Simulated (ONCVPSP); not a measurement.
# Gallium: generating and testing an ONCV potential

Task: generate the file, and judge it by its errors in other configurations, its logarithmic derivatives, its ghosts and its cutoff.

Program: ONCVPSP 4.0.1. Reference atom: PBEsol, scalar-relativistic, spherical and spin-unpolarised. All values are calculated.

## (1) Starting point

Typed settings, in words:

```
element                 : gallium (Ga, Z = 31)
type                    : optimised norm-conserving Vanderbilt (ONCV)
frozen core             : [Ar] 3d10
valence charge          : 3
reference configuration : 4s2 4p1
partial waves           : 4s: rc 1.70 bohr, ncon 4, nbas 7, qcut 3.9 1/bohr, 1 projector; 4p: rc 2.45 bohr, ncon 3, nbas 6, qcut 2.7 1/bohr, 2 projectors, debl 1.7 Ha; d scattering state at 0.14 Ha: rc 2.30 bohr, ncon 4, nbas 8, qcut 3.6 1/bohr, 2 projectors, debl 0.6 Ha
local potential         : polynomial inside 1.60 bohr (lpopt 5, dvloc0 2 Ha)
core correction         : Teter function, fcfact 2.25, rcfact 1.8
```

## (2) The generation run

Ga.dat

```
# ATOM AND REFERENCE CONFIGURATION
# atsym  z   nc   nv     iexc    psfile
  Ga 31.00    6    2  -116133      upf
#
#   n    l    f
    1    0    2.00
    2    0    2.00
    2    1    6.00
    3    0    2.00
    3    1    6.00
    3    2   10.00
    4    0    2.00
    4    1    1.00
#
# PSEUDOPOTENTIAL AND OPTIMIZATION
# lmax
    2
#
#   l,   rc,      ep,       ncon, nbas, qcut
    0    1.70    0.00    4    7    3.90
    1    2.45    0.00    3    6    2.70
    2    2.30    0.14    4    8    3.60
#
# LOCAL POTENTIAL
# lloc, lpopt,  rc(5),   dvloc0
    4    5    1.60    2.00
#
# VANDERBILT-KLEINMAN-BYLANDER PROJECTORs
# l, nproj, debl
    0    1    3.70
    1    2    1.70
    2    2    0.60
#
# MODEL CORE CHARGE
# icmod, fcfact, rcfact
    3    2.25    1.80
#
# LOG DERIVATIVE ANALYSIS
# epsh1, epsh2, depsh
   -2.00    5.00    0.02
#
# OUTPUT GRID
# rlmax, drl
    6.00    0.01
#
# TEST CONFIGURATIONS
# ncnf
    4
# nvcnf
#   n    l    f
    2
    4    0    2.00
    4    1    0.00
#
    2
    4    0    1.00
    4    1    0.00
#
    2
    4    0    2.00
    4    1    0.50
#
    2
    4    0    1.00
    4    1    1.00
#
```

Run with:

```sh
$ oncvpsp.x < Ga.dat > Ga.out
```

The output, Ga.out (without the consistency checks and plot data):

```text
ONCVPSP  (Optimized Norm-Conservinng Vanderbilt PSeudopotential)
scalar-relativistic version 4.0.1

#   n    l    f        energy (Ha)
    1    0    2.00    -3.7561965E+02
    2    0    2.00    -4.6348649E+01
    2    1    6.00    -4.0359209E+01
    3    0    2.00    -5.4307204E+00
    3    1    6.00    -3.6264969E+00
    3    2   10.00    -7.0419174E-01
    4    0    2.00    -3.2937413E-01
    4    1    1.00    -9.4479440E-02

Reference configufation results
  iterations    32
  all-electron total energy (Ha)   -1.94245904D+03

Begin loop to  construct optimized pseudo wave functions
and semi-local pseudopoentials for all angular momenta

Calculating optimized projector #   1

 for l=   0

    Fraction of norm inside rc  0.254742
    Optimizing pswf for qcut=   3.90 a_B^-1,  ecut=   7.62 Ha
    Residual kinetic energy error=  8.10D-04 Ha

    Energy error per electron        Cutoff
         Ha          eV             Ha
         0.01000     0.27211        4.92
         0.00100     0.02721        7.40
         0.00010     0.00272       17.07
         0.00001     0.00027       33.99

   Wellstate for l =  1  n =  6
     eigenvalue =   1.6055
     asymptotic potential =   2.1055
     half-point radius =  4.8086

Calculating optimized projector #   1

 for l=   1

    Fraction of norm inside rc  0.301155
    Optimizing pswf for qcut=   2.69 a_B^-1,  ecut=   3.62 Ha
    Residual kinetic energy error=  1.04D-04 Ha

    Energy error per electron        Cutoff
         Ha          eV             Ha
         0.01000     0.27211        1.33
         0.00100     0.02721        2.21
         0.00010     0.00272        3.82
         0.00001     0.00027       18.36

Calculating optimized projector #   2

 for l=   1

    Fraction of norm inside rc  0.152991
    Optimizing pswf for qcut=   2.69 a_B^-1,  ecut=   3.62 Ha
    Residual kinetic energy error=  5.56D-03 Ha

    Energy error per electron        Cutoff
         Ha          eV             Ha
         0.01000     0.27211        3.26
         0.00100     0.02721        5.97
         0.00010     0.00272       21.74
         0.00001     0.00027       27.22

   Wellstate for l =  2  n =  4
     eigenvalue =   0.1400
     asymptotic potential =   0.6400
     half-point radius =  9.4663

   Wellstate for l =  2  n =  5
     eigenvalue =   0.7400
     asymptotic potential =   1.2400
     half-point radius =  6.0929

Calculating optimized projector #   1

 for l=   2

    Fraction of norm inside rc  0.034031
    Optimizing pswf for qcut=   3.60 a_B^-1,  ecut=   6.49 Ha
    Residual kinetic energy error=  1.29D-03 Ha

    Energy error per electron        Cutoff
         Ha          eV             Ha
         0.01000     0.27211        1.13
         0.00100     0.02721        7.29
         0.00010     0.00272       39.35
         0.00001     0.00027       47.13

Calculating optimized projector #   2

 for l=   2

    Fraction of norm inside rc  0.163652
    Optimizing pswf for qcut=   3.60 a_B^-1,  ecut=   6.49 Ha
    Residual kinetic energy error=  4.44D-02 Ha

    Energy error per electron        Cutoff
         Ha          eV             Ha
         0.01000     0.27211       13.67
         0.00100     0.02721       53.14
         0.00010     0.00272       61.91
         0.00001     0.00027       87.26

Construct Vanderbilt / Kleinmman-Bylander projectors

B matrix Hermiticity error, ll=   1
   1   2   -5.4295E-05

  Orthonormal projector coefficients  1.7407E+00  4.1054E-01

B matrix Hermiticity error, ll=   2
   1   2    8.2975E-06

  Orthonormal projector coefficients -9.1045E+00  2.0210E+00

Model core correction analysis
  based on d2Exc/dn_idn_j

d2excae - all-electron derivatives

   -3.283828D-02   -2.472083D-02
   -2.471605D-02   -2.958694D-02

d2excps - pseudofunction derivatives with no core correction

   -4.460340D-02   -2.888815D-02
   -2.888801D-02   -3.106357D-02

rms 2nd derivative error    6.621371E-03

rmatch, rhocmatch    1.7270    0.4112

Teter function model core charge with specified parameters

d2excps - pseudofunction derivatives with core correction

   -3.007346D-02   -2.151884D-02
   -2.151657D-02   -2.597117D-02

rms 2nd derivative error    3.209652E-03

Pseudoatom total energy   -2.179764

Diagnostic tests using Vanderbilt-Kleinman-Bylander pseudopotentials
  1 or more projectors used as specified by nproj input data

   l    rcore       rmatch      e in        delta e   norm test  slope test

   0   1.7064872   1.7582998  -0.3293741  -0.0000011   1.0000008   0.9999849

   1   2.4579885   2.5326184  -0.0944794   0.0000102   1.0000460   0.9540130
   1   2.4579885   2.5326184   1.6055206   0.0000273   1.0001084   1.0001084

   2   2.3014527   2.3713298   0.1400000   0.0000028   1.0001741   1.0001741
run_diag: lschvkbbe ERROR   2   3   2  60  7.39999998E-01  6.15999998E-01
   2   2.3014527   2.3713298   0.7400000  -0.1240000   0.5751365   0.0195735

 Testing for bound ghosts
   n   l    E NL Schr. Eq   E Basis Diag.   E Cutoff

   1   0       -0.329375       -0.316639     42.74

   2   1       -0.094469       -0.086636     25.30

       2                       -0.268324     64.34  WARNING - GHOST(-)

 Testing for highly-localized positive-energy ghosts
       l    <radius>/rc     E Basis Diag.   E Cutoff

Test configuration 0

   n   l     f        eae           eps        diff
   1   0  2.0000 -375.61965393
   2   0  2.0000  -46.34864928
   2   1  6.0000  -40.35920948
   3   0  2.0000   -5.43072042
   3   1  6.0000   -3.62649692
   3   2 10.0000   -0.70419174
   4   0  2.0000   -0.32937413   -0.32937522   -1.09D-06
   4   1  1.0000   -0.09447944   -0.09446922    1.02D-05

    Total energies and differences
      AE_ref= -1.94245904D+03  AE_tst= -1.94245904D+03  dif=  0.00D+00
      PS_ref= -2.17976367D+00  PS_tst= -2.17976367D+00  dif=  1.78D-15
      PSP excitation error= -1.78D-15

Test configuration 1

   n   l     f        eae           eps        diff
   1   0  2.0000 -375.92733777
   2   0  2.0000  -46.65355864
   2   1  6.0000  -40.66447422
   3   0  2.0000   -5.73608184
   3   1  6.0000   -3.93199529
   3   2 10.0000   -1.00907077
   4   0  2.0000   -0.60131681   -0.60828374   -6.97D-03

    Total energies and differences
      AE_ref= -1.94245904D+03  AE_tst= -1.94225032D+03  dif=  2.09D-01
      PS_ref= -2.17976367D+00  PS_tst= -1.96819153D+00  dif=  2.12D-01
      PSP excitation error= -2.84D-03

Test configuration 2

   n   l     f        eae           eps        diff
   1   0  2.0000 -376.37605627
   2   0  2.0000  -47.09223196
   2   1  6.0000  -41.10399110
   3   0  2.0000   -6.17882276
   3   1  6.0000   -4.37474556
   3   2 10.0000   -1.44746884
   4   0  1.0000   -0.95668758   -0.97958534   -2.29D-02

    Total energies and differences
      AE_ref= -1.94245904D+03  AE_tst= -1.94147356D+03  dif=  9.85D-01
      PS_ref= -2.17976367D+00  PS_tst= -1.17708790D+00  dif=  1.00D+00
      PSP excitation error= -1.72D-02

Test configuration 3

   n   l     f        eae           eps        diff
   1   0  2.0000 -375.76202856
   2   0  2.0000  -46.49009673
   2   1  6.0000  -40.50078163
   3   0  2.0000   -5.57232879
   3   1  6.0000   -3.76816382
   3   2 10.0000   -0.84569045
   4   0  2.0000   -0.45774685   -0.46005726   -2.31D-03
   4   1  0.5000   -0.20636738   -0.20875636   -2.39D-03

    Total energies and differences
      AE_ref= -1.94245904D+03  AE_tst= -1.94238455D+03  dif=  7.45D-02
      PS_ref= -2.17976367D+00  PS_tst= -2.10477478D+00  dif=  7.50D-02
      PSP excitation error= -4.99D-04

Test configuration 4

   n   l     f        eae           eps        diff
   1   0  2.0000 -375.99666368
   2   0  2.0000  -46.71953091
   2   1  6.0000  -40.73053345
   3   0  2.0000   -5.80516360
   3   1  6.0000   -4.00098021
   3   2 10.0000   -1.07587272
   4   0  1.0000   -0.64128132   -0.64825860   -6.98D-03
   4   1  1.0000   -0.36571046   -0.37217121   -6.46D-03

    Total energies and differences
      AE_ref= -1.94245904D+03  AE_tst= -1.94197818D+03  dif=  4.81D-01
      PS_ref= -2.17976367D+00  PS_tst= -1.69595241D+00  dif=  4.84D-01
      PSP excitation error= -2.95D-03
```

Wall time 3.6 s (1 thread of Intel Xeon Platinum 8488C, shared host).

Partial waves on a coarse radial grid (AE all-electron, PS pseudo):

```
r (bohr)    4s AE   4s PS    4p AE   4p PS
   0.123   0.1773  0.0076   0.1227  0.0038
   0.245   0.0353  0.0210  -0.0161  0.0149
   0.368  -0.2295  0.0445  -0.1624  0.0334
   0.490  -0.3155  0.0799  -0.2088  0.0585
   0.613  -0.2457  0.1282  -0.1758  0.0898
   0.735  -0.0985  0.1884  -0.1006  0.1259
   0.858   0.0719  0.2601  -0.0085  0.1662
   0.980   0.2325  0.3397   0.0844  0.2085
   1.103   0.3722  0.4238   0.1720  0.2523
   1.225   0.4843  0.5047   0.2498  0.2956
   1.348   0.5710  0.5770   0.3179  0.3382
   1.470   0.6335  0.6346   0.3753  0.3786
   1.593   0.6760  0.6760   0.4237  0.4170
   1.715   0.7010  0.7010   0.4630  0.4522
   1.838   0.7121  0.7121   0.4947  0.4840
   1.960   0.7118  0.7118   0.5192  0.5111
   2.083   0.7024  0.7024   0.5378  0.5330
   2.205   0.6861  0.6861   0.5508  0.5489
   2.328   0.6643  0.6643   0.5591  0.5588
   2.450   0.6388  0.6388   0.5633  0.5632
   2.573   0.6104  0.6104   0.5639  0.5639
   2.695   0.5805  0.5805   0.5615  0.5615
   2.818   0.5493  0.5493   0.5565  0.5565
   2.940   0.5180  0.5180   0.5494  0.5493
   3.063   0.4866  0.4866   0.5403  0.5403
   3.185   0.4559  0.4559   0.5298  0.5298
```

Densities times 4π (e/bohr³); a dash where the program caps the true core:

```
r (bohr)  pseudo valence  true core  model core
   0.123        0.008628          –      0.9206
   0.368         0.03741          –       0.885
   0.613           0.109          –      0.8178
   0.858          0.2213          –      0.7259
   1.103          0.3476          –      0.6183
   1.348          0.4294      1.978      0.5048
   1.593          0.4287     0.6988      0.3943
   1.838          0.3695       0.27      0.2939
   2.083          0.2929     0.1116      0.2085
   2.328          0.2205    0.04833      0.1402
   2.573          0.1606    0.02164     0.08884
   2.818           0.115   0.009926     0.05272
   3.063         0.08159   0.004637       0.029
```

## (3) Transferability, from the output's test configurations

Excitation and ionisation energies from 4s2 4p1, with the error of the potential.

```tsv
valence configuration	charge	ΔE all-electron (eV)	error AE − PS (meV)
4s2 4p0	+1	5.680	-77
4s1 4p0	+2	26.816	-468
4s2 4p0.5	+0.5	2.027	-14
4s1 4p1	+1	13.085	-80
```

## (4) Logarithmic derivatives

Taken from the files of the generation run. The phase is arctan(r·R′/R) of the radial function R, unwrapped, with energies in Ha. A pole is an energy at which the radial function vanishes at the test radius. The pseudo phase is shifted by a multiple of π to meet the all-electron one at the reference energy. Levels narrower than the energy grid can be missing from the poles. The last column is the largest difference on the grid between −0.5 and +0.5 Ha.

```tsv
channel	radius (bohr)	reference (Ha)	poles AE	poles PS	window around the reference with phases within 0.05 rad (Ha)	largest difference near zero (rad)
s	1.73	-0.33	2.63	1.84, 4.48	below 1.5	0.010
p	2.49	-0.09	0.92	0.92, 4.48	below 2.5	0.000
d	2.33	0.14	-0.67, 2.30	-0.26, 2.63	-0.2 to 2.5	2.945
```

Phases (rad) along the scan:

```
E (Ha)    d AE    d PS    s AE    s PS
 -1.98   1.303   1.326   1.006   0.990
 -1.62   1.266   1.299   0.869   0.853
 -1.26   1.204   1.261   0.642   0.626
 -0.90   1.008   1.205   0.253   0.241
 -0.54  -1.854   1.102  -0.294  -0.296
 -0.18  -2.105  -2.056  -0.766  -0.766
  0.18  -2.484  -2.483  -1.054  -1.060
  0.54  -3.358  -3.356  -1.224  -1.238
  0.90  -4.120  -4.119  -1.332  -1.356
  1.26  -4.422  -4.415  -1.407  -1.444
  1.62  -4.565  -4.551  -1.463  -1.522
  1.98  -4.653  -4.628  -1.507  -1.609
  2.34  -4.720  -4.680  -1.544  -1.767
  2.70  -4.783  -4.719  -1.577  -2.748
  3.06  -4.857  -4.752  -1.608  -4.361
  3.42  -4.971  -4.781  -1.638  -4.554
  3.78  -5.233  -4.808  -1.670  -4.630
  4.14  -6.247  -4.837  -1.704  -4.678
  4.50  -7.301  -4.869  -1.745  -4.714
  4.86  -7.570  -4.906  -1.796  -4.747
```

## (5) Convergence and ghost test

Read off the output, the cutoffs (Ha) at which the residual kinetic energy of the hardest occupied pseudo-wave falls to 1 and 0.1 mHa per electron: 7.4 Ha and 17 Ha.

The program's own ghost test: GHOST(-) flagged for d at -7.3 eV; no localised positive-energy state flagged.

Cutoff (Ha) at which the first wave of each channel reaches a given error (Ha per electron):

```
  error     s     p     d
1.0e-02   4.9   1.3   1.1
3.2e-03   6.2   1.7   3.9
1.0e-03   7.4   2.2   7.3
3.2e-04  10.0   2.7  23.9
1.0e-04  17.1   3.8  39.4
3.2e-05  29.6  14.4  43.3
1.0e-05  34.0  18.4  47.1
```

## (6) Outcome

```
                                                quantity                  value
  cutoffs for 1 and 0.1 mHa per electron, occupied waves       7.4 Ha and 17 Ha
                                            bound ghosts          d at -7.30 eV
                                          GHOST(+) flags     none at low energy
                            largest test error (AE − PS)  -468 meV, for 4s1 4p0
largest phase difference near zero energy, channels read              2.945 rad
 rms error of d²Exc/dn², without and with the model core      6.62 and 3.21 mHa
```

What this shows: A bound ghost (d) makes it unfit for use: electrons can fall into a state that the atom doesn't have. By total energies transferability is poor: the largest error is 468 meV on 26.8 eV, for 4s1 4p0. By its cutoff, 7.4 Ha for the looser tolerance, it is soft on the atom at that tolerance. At the looser tolerance the 4s wave is the slowest; 4p needs 2 Ha. Near zero energy the largest phase difference among the channels read is 2.95 rad, in the d channel. A step near π is an extra or missing state, not a misfit of shape. The pseudo curves have a pole with no partner nearby in the atom's: d at -0.26 Ha.
